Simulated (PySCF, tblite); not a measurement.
**C7H12AsN: geometry, infrared bands and NMR shifts**

Wanted: the infrared bands and NMR shifts of C7H12AsN (`CC(C)=C[C@H]([AsH2])CC#N`), by calculation.

Programs: tblite 0.8.0 and PySCF 2.14.0, with density-fitted response routines of our own. Each step states its level of theory. These are calculated values for one molecule in the gas phase, unless marked as measured. Atoms count from 0, in the outputs and in this text.

**1. The starting structure**

21 atoms, charge 0, multiplicity 1; geometry from: force field or distance geometry start.

Bonds of the start (Å): C0–C1 1.48, C1–C2 1.49, C1–C3 1.33, C3–C4 1.48, C4–As5 1.96, C4–C6 1.51, C6–C7 1.48, C7–N8 1.15, C0–H9 1.12, C0–H10 1.13, C0–H11 1.10, C2–H12 1.09, C2–H13 1.11, C2–H14 1.13, C3–H15 1.07, C4–H16 1.12, As5–H17 1.57, As5–H18 1.53, C6–H19 1.12, C6–H20 1.09.

**2. Relaxing the molecule with GFN2-xTB**

The job: settings as JSON, then the geometry in Å.

```
{"job": {"kind": "relax", "xc": "GFN2-xTB", "basis": "xTB"}, "charge": 0, "multiplicity": 1}
C     -2.440400    -0.997200    -0.836300
C     -1.395100    -0.225300    -0.127400
C     -1.790900     0.825300     0.850200
C     -0.123400    -0.526200    -0.385000
C      1.035600     0.136300     0.265200
As     1.539500     1.739100    -0.742600
C      2.131000    -0.895100     0.315400
C      3.355700    -0.348100     0.938600
N      4.323300     0.058500     1.411300
H     -3.432400    -0.470800    -0.832100
H     -2.567200    -2.017600    -0.372300
H     -2.172600    -1.161300    -1.890500
H     -1.136600     1.691300     0.705800
H     -1.684900     0.471600     1.893700
H     -2.860800     1.136500     0.678800
H      0.063500    -1.320600    -1.084000
H      0.814000     0.417100     1.329100
H      0.729200     2.951000    -0.165800
H      1.411600     1.606900    -2.266500
H      1.810200    -1.738300     0.974600
H      2.381500    -1.316300    -0.660700
```

The run is started by

```bash
$ OMP_NUM_THREADS=1 python probes_run.py task.json out
```

This one command runs all jobs of the session in turn.

Standard output:

```text
step      E/eV     max force
  0    -715.10287    3.797
  1    -715.48050    2.909
  2    -715.66288    6.650
  3    -715.88469    3.961
  4    -716.02112    1.558
  5    -716.10091    0.985
  6    -716.21287    1.064
  7    -716.26389    0.624
  8    -716.29126    0.413
  9    -716.30177    0.264
 10    -716.31012    0.255
 11    -716.31541    0.195
 12    -716.32014    0.165
 13    -716.32549    0.241
 14    -716.33292    0.363
 15    -716.34127    0.386
 16    -716.34848    0.267
 17    -716.35275    0.128
 18    -716.35468    0.103
 19    -716.35594    0.092
 20    -716.35714    0.088
 21    -716.35825    0.079
 22    -716.35932    0.084
 23    -716.36037    0.071
 24    -716.36157    0.098
 25    -716.36307    0.109
 26    -716.36487    0.118
 27    -716.36674    0.107
 28    -716.36847    0.099
 29    -716.37012    0.121
 30    -716.37193    0.119
 31    -716.37417    0.145
 32    -716.37708    0.150
 33    -716.38097    0.169
 34    -716.38603    0.176
 35    -716.39186    0.163
 36    -716.39751    0.144
 37    -716.40186    0.148
 38    -716.40530    0.138
 39    -716.40830    0.185
 40    -716.41144    0.181
 41    -716.41457    0.142
 42    -716.41801    0.121
 43    -716.41941    0.102
 44    -716.42234    0.111
 45    -716.42423    0.135
 46    -716.42630    0.136
 47    -716.42814    0.111
 48    -716.42995    0.109
 49    -716.43198    0.102
 50    -716.43366    0.111
 51    -716.43516    0.081
 52    -716.43643    0.110
 53    -716.43756    0.108
 54    -716.43862    0.083
 55    -716.43964    0.076
 56    -716.44054    0.065
 57    -716.44149    0.079
 58    -716.44258    0.077
 59    -716.44368    0.083
 60    -716.44450    0.059
 61    -716.44516    0.051
 62    -716.44576    0.053
 63    -716.44642    0.054
 64    -716.44710    0.063
 65    -716.44778    0.062
 66    -716.44851    0.073
 67    -716.44939    0.067
 68    -716.45031    0.053
 69    -716.45100    0.041
 70    -716.45145    0.042
 71    -716.45188    0.044
 72    -716.45238    0.048
 73    -716.45284    0.039
 74    -716.45316    0.039
 75    -716.45337    0.034
 76    -716.45356    0.031
 77    -716.45378    0.027
 78    -716.45404    0.027
 79    -716.45414    0.025
 80    -716.45426    0.020
 81    -716.45433    0.015
 82    -716.45439    0.017
 83    -716.45442    0.016
 84    -716.45447    0.014
 85    -716.45452    0.014
 86    -716.45458    0.015
 87    -716.45463    0.019
 88    -716.45468    0.020
 89    -716.45475    0.018
 90    -716.45485    0.018
 91    -716.45494    0.020
 92    -716.45503    0.023
 93    -716.45510    0.024
 94    -716.45519    0.023
 95    -716.45529    0.022
 96    -716.45537    0.020
 97    -716.45543    0.019
 98    -716.45548    0.014
 99    -716.45554    0.012
100    -716.45559    0.013
101    -716.45562    0.011
102    -716.45565    0.010
103    -716.45567    0.008
```

Relaxation path: (not every step is listed)

```csv
step,energy from step 0 (eV),largest force (eV/Å)
0,0.0000,3.7972
1,-0.3776,2.9090
2,-0.5600,6.6496
3,-0.7818,3.9608
4,-0.9182,1.5584
5,-0.9980,0.9855
6,-1.1100,1.0639
7,-1.1610,0.6237
8,-1.1884,0.4132
17,-1.2499,0.1276
26,-1.2620,0.1181
35,-1.2890,0.1626
44,-1.3195,0.1115
53,-1.3347,0.1083
62,-1.3429,0.0532
71,-1.3490,0.0442
80,-1.3514,0.0203
89,-1.3519,0.0177
98,-1.3526,0.0143
99,-1.3527,0.0119
100,-1.3527,0.0131
101,-1.3527,0.0112
102,-1.3528,0.0103
103,-1.3528,0.0083
```

Close pairs (by a distance rule), those that changed most:

```csv
bond,before (Å),after (Å),change (Å)
As5–H17,1.568,1.504,-0.064
C4–As5,1.959,2.023,+0.064
C2–H14,1.127,1.087,-0.040
C6–C7,1.479,1.439,-0.040
C0–H10,1.128,1.090,-0.038
C0–H9,1.123,1.090,-0.033
C4–C6,1.505,1.538,+0.032
As5–H18,1.535,1.507,-0.028
```

The end geometry stands in the next job.

**3. Harmonic vibrations with GFN2-xTB**

The job: settings as JSON, then the geometry in Å.

```
{"job": {"kind": "ir", "xc": "GFN2-xTB", "basis": "xTB"}, "charge": 0, "multiplicity": 1}
C     -2.513317    -0.839149    -0.882521
C     -1.390480    -0.209434    -0.115635
C     -1.797206     0.677679     1.026935
C     -0.117329    -0.432475    -0.430883
C      1.061663     0.147352     0.266938
As     1.701725     1.836137    -0.644335
C      2.223799    -0.858664     0.308990
C      3.356453    -0.267708     0.970532
N      4.231107     0.241358     1.503992
H     -3.131749    -0.070825    -1.346926
H     -3.149165    -1.414496    -0.209465
H     -2.139881    -1.500592    -1.660415
H     -1.262598     1.629218     0.990804
H     -1.573320     0.203758     1.983619
H     -2.864274     0.881016     0.991429
H      0.113795    -1.071176    -1.276522
H      0.804514     0.424615     1.294676
H      0.307499     2.340127    -0.895016
H      1.679500     1.203965    -2.011858
H      1.931547    -1.768013     0.845021
H      2.518795    -1.135750    -0.709830
```

Standard output:

```text
mode    cm-1     km/mol
  1      42.7      2.68
  2      63.2      2.73
  3      81.5      2.76
  4      96.0      3.36
  5     104.9      0.38
  6     138.6      0.32
  7     165.9      1.07
  8     187.9      3.46
  9     226.6      2.28
 10     283.5      6.24
 11     328.8      3.76
 12     379.2      2.83
 13     411.5      0.27
 14     435.1      1.70
 15     469.8      3.26
 16     536.8     26.42
 17     596.0      4.13
 18     733.9     32.04
 19     739.1     28.92
 20     827.1      8.77
 21     864.4      1.22
 22     922.1     14.02
 23     983.2      1.09
 24     990.4      1.60
 25     991.8      3.79
 26    1016.7    126.20
 27    1042.4      8.16
 28    1053.9      6.18
 29    1067.7      6.87
 30    1102.4      7.65
 31    1130.6     32.77
 32    1163.7      3.96
 33    1222.1      6.17
 34    1247.2     14.79
 35    1298.3      6.22
 36    1346.6     14.12
 37    1400.2     11.63
 38    1406.4      2.90
 39    1427.3      9.01
 40    1480.0      5.62
 41    1483.7      6.38
 42    1487.1      0.70
 43    1493.3      0.66
 44    1718.5      6.15
 45    1901.1    745.01
 46    1927.6    567.74
 47    2401.1    208.85
 48    2916.7      9.36
 49    2921.7     43.37
 50    2939.2     17.90
 51    2969.9     32.51
 52    2991.0     10.45
 53    2993.3     37.15
 54    3007.8     36.58
 55    3023.1     38.61
 56    3041.3     38.27
 57    3047.1     34.98
```

The strongest bands and the atoms that carry them (share of the mass-weighted mode):

```csv
cm⁻¹,km/mol,atoms
1017,126.2,"H18 49 %, H17 49 %"
1901,745.0,H18 94 %
1928,567.7,H17 95 %
2401,208.8,"C7 60 %, N8 39 %"
2922,43.4,"H20 57 %, H16 27 %"
2993,37.1,"H9 47 %, H10 33 %, H13 12 %"
3023,38.6,H15 90 %
3041,38.3,H11 84 %
```

**4. Nuclear shieldings: PBE0/pcSseg-1**

Same as in step 3 but for these lines:

```diff
@@ -1,2 +1,2 @@
-{"job": {"kind": "ir", "xc": "GFN2-xTB", "basis": "xTB"}, "charge": 0, "multiplicity": 1}
+{"job": {"kind": "nmr", "xc": "PBE0", "basis": "pcSseg-1"}, "charge": 0, "multiplicity": 1}
 C     -2.513317    -0.839149    -0.882521
```

Level: GIAO PBE0/pcSseg-1 NMR shielding, non-relativistic, gas phase.

Standard output:

```text
coarse grid: 78376 points
cycle   1  E = -2563.5186932892  dE =  1.839e-01  |g| = 8.417e-01  |ddm| = 4.279e+00
cycle   2  E = -2563.3937093254  dE =  1.250e-01  |g| = 1.040e+00  |ddm| = 1.348e+00
cycle   3  E = -2563.5663366921  dE = -1.726e-01  |g| = 4.211e-01  |ddm| = 1.057e+00
cycle   4  E = -2563.6024630082  dE = -3.613e-02  |g| = 7.868e-02  |ddm| = 3.064e-01
cycle   5  E = -2563.6035835003  dE = -1.120e-03  |g| = 2.315e-02  |ddm| = 9.686e-02
cycle   6  E = -2563.6037311832  dE = -1.477e-04  |g| = 5.601e-03  |ddm| = 3.033e-02
cycle   7  E = -2563.6037375491  dE = -6.366e-06  |g| = 2.331e-03  |ddm| = 6.958e-03
final grid: 166992 points
cycle   8  E = -2563.6037335859  dE =  2.584e-06  |g| = 4.027e-03  |ddm| = 7.581e-03
cycle   9  E = -2563.6037242863  dE =  9.300e-06  |g| = 7.331e-03  |ddm| = 1.062e-02
cycle  10  E = -2563.6037377122  dE = -1.343e-05  |g| = 4.168e-04  |ddm| = 6.617e-03
cycle  11  E = -2563.6037377561  dE = -4.398e-08  |g| = 1.001e-04  |ddm| = 5.134e-04
cycle  12  E = -2563.6037377579  dE = -1.709e-09  |g| = 3.564e-05  |ddm| = 9.367e-05
cycle  13  E = -2563.6037377581  dE = -2.601e-10  |g| = 4.493e-06  |ddm| = 2.925e-05
converged SCF energy = -2563.6037377581

GIAO shielding tensors (ppm)
atom      isotropic    diamagn.    paramagn.     s11        s22        s33       span
  0 C      157.408     246.803     -89.396    135.479    150.089    186.655     51.176
  1 C       49.236     261.979    -212.743    -58.221     46.314    159.616    217.837
  2 C      167.460     249.367     -81.906    157.989    160.771    183.621     25.632
  3 C       48.213     257.172    -208.959    -59.765     80.525    123.878    183.643
  4 C      149.663     249.079     -99.416    135.874    154.467    158.648     22.773
  5 As    1566.304    2877.042   -1310.738   1278.345   1502.305   1918.261    639.917
  6 C      163.023     246.416     -83.394    147.559    161.833    179.676     32.117
  7 C       62.935     259.737    -196.801    -56.050    -47.473    292.329    348.379
  8 N      -38.440     339.629    -378.069   -206.414   -196.880    287.975    494.390
  9 H       29.772      29.024       0.748     26.295     27.643     35.378      9.082
 10 H       29.760      28.727       1.033     25.925     27.681     35.672      9.747
 11 H       30.038      30.533      -0.496     25.719     29.402     34.993      9.274
 12 H       29.689      32.385      -2.696     24.534     31.102     33.431      8.897
 13 H       29.722      31.060      -1.338     25.441     28.171     35.554     10.113
 14 H       30.231      30.229       0.002     25.676     29.180     35.838     10.162
 15 H       26.271      35.968      -9.696     22.872     24.998     30.945      8.073
 16 H       28.972      34.999      -6.027     24.528     28.909     33.478      8.949
 17 H       28.580      31.194      -2.614     20.980     26.252     38.508     17.528
 18 H       28.697      31.006      -2.308     22.837     25.176     38.079     15.242
 19 H       29.204      28.349       0.854     23.991     27.828     35.792     11.802
 20 H       29.596      28.845       0.750     25.942     28.387     34.458      8.516
```

Wall time 1.8 min (1 thread of Arm Neoverse N1, shared host); peak memory 1.1 GiB.

The references, computed at this level on geometries of the same kind, shield at (ppm): 1H TMS 31.72, 13C TMS 186.9, 15N NH3 267.7, 75As AsH3 1989. Their shielding less the atom's gives the shift. The references are single molecules in the gas phase, so shifts against H2O, NH3, PH3, H3PO4 or CFCl3 are not on the usual liquid scales and can be off by tens of ppm. Shifts against hydride references such as AlH4− lie on their own scale. Atoms listed in one row are averaged.

```csv
atoms,environment,σ (ppm),δ (ppm)
C3,alkene CH,48.2,138.7
C1,fully substituted alkene carbon,49.2,137.7
C7,nitrile carbon,62.9,124.0
C4,allylic sp3 CH bonded to As,149.7,37.3
C0,allylic methyl carbon,157.4,29.5
C6,sp3 CH2 α to a nitrile,163.0,23.9
C2,allylic methyl carbon,167.5,19.5
H15,hydrogen on an alkene CH,26.27,5.45
"H17, H18",hydrogen on an arsenic bonded to C,28.64,3.08
H16,hydrogen on an allylic sp3 CH bonded to As,28.97,2.75
H19,hydrogen on an sp3 CH2 α to a nitrile,29.20,2.51
H20,hydrogen on an sp3 CH2 α to a nitrile,29.60,2.12
"H9, H10, H11",hydrogen on an allylic methyl carbon,29.86,1.86
"H12, H13, H14",hydrogen on an allylic methyl carbon,29.88,1.84
As5,"arsenic bonded to C, 2 H",1566,422
N8,nitrile nitrogen,-38.4,306.2
```

Charges from the same density, by scheme (e):

```csv
atoms,Mulliken,IAO,Hirshfeld,ESP fit
C0,-0.15,-0.42,-0.12,-0.63
C1,-0.42,0.02,0.01,0.57
C2,-0.18,-0.43,-0.12,-0.64
C3,0.03,-0.19,-0.07,-0.80
C4,-0.48,-0.25,-0.06,0.35
As5,0.09,0.22,0.14,-0.18
C6,-0.10,-0.29,-0.05,-0.47
C7,0.04,0.13,0.08,0.42
N8,-0.23,-0.24,-0.23,-0.49
```

Mayer bond orders: C0–C1 1.09, C1–C2 1.06, C1–C3 1.85, C3–C4 1.00, C4–As5 0.94, C4–C6 0.98, C6–C7 1.01, C7–N8 3.06.

**5. Results**

| quantity | value |
| --- | --- |
| strongest single infrared mode (GFN2-xTB) | 1901 cm⁻¹, 745 km/mol |
| zero-point energy (GFN2-xTB) | 103.3 kcal/mol |
| 13C shifts against TMS (PBE0/pcSseg-1) | 138.7, 137.7, 124.0, 37.3, 29.5, 23.9, 19.5 ppm |
| 1H shifts against TMS (PBE0/pcSseg-1, means over atoms taken as alike) | 5.45, 3.08, 2.75, 2.51, 2.12, 1.86, 1.84 ppm |
| 75As shifts against AsH3 (PBE0/pcSseg-1) | 422 ppm |
| 15N shifts against NH3 (PBE0/pcSseg-1) | 306.2 ppm |

**Reading.** Relaxing lowered the energy by 1.353 eV in 103 steps; the close pair that moved most is As5–H17, from 1.568 to 1.504 Å. No mode is imaginary among the 57: a minimum at this level. The strongest single mode, at 1901 cm⁻¹, moves mainly H18. Unscaled tight-binding wavenumbers are off by several per cent, some by more. Its intensities can rank the bands wrongly. H15 (hydrogen on an alkene CH) lies farthest downfield among hydrogen, at 5.45 ppm; olefinic region. At PBE0/pcSseg-1: The largest span, 640 ppm, is at As5, where the paramagnetic term is -1311 ppm. Spin-orbit coupling is left out, which matters for shieldings and couplings at and beside the heavy atoms.
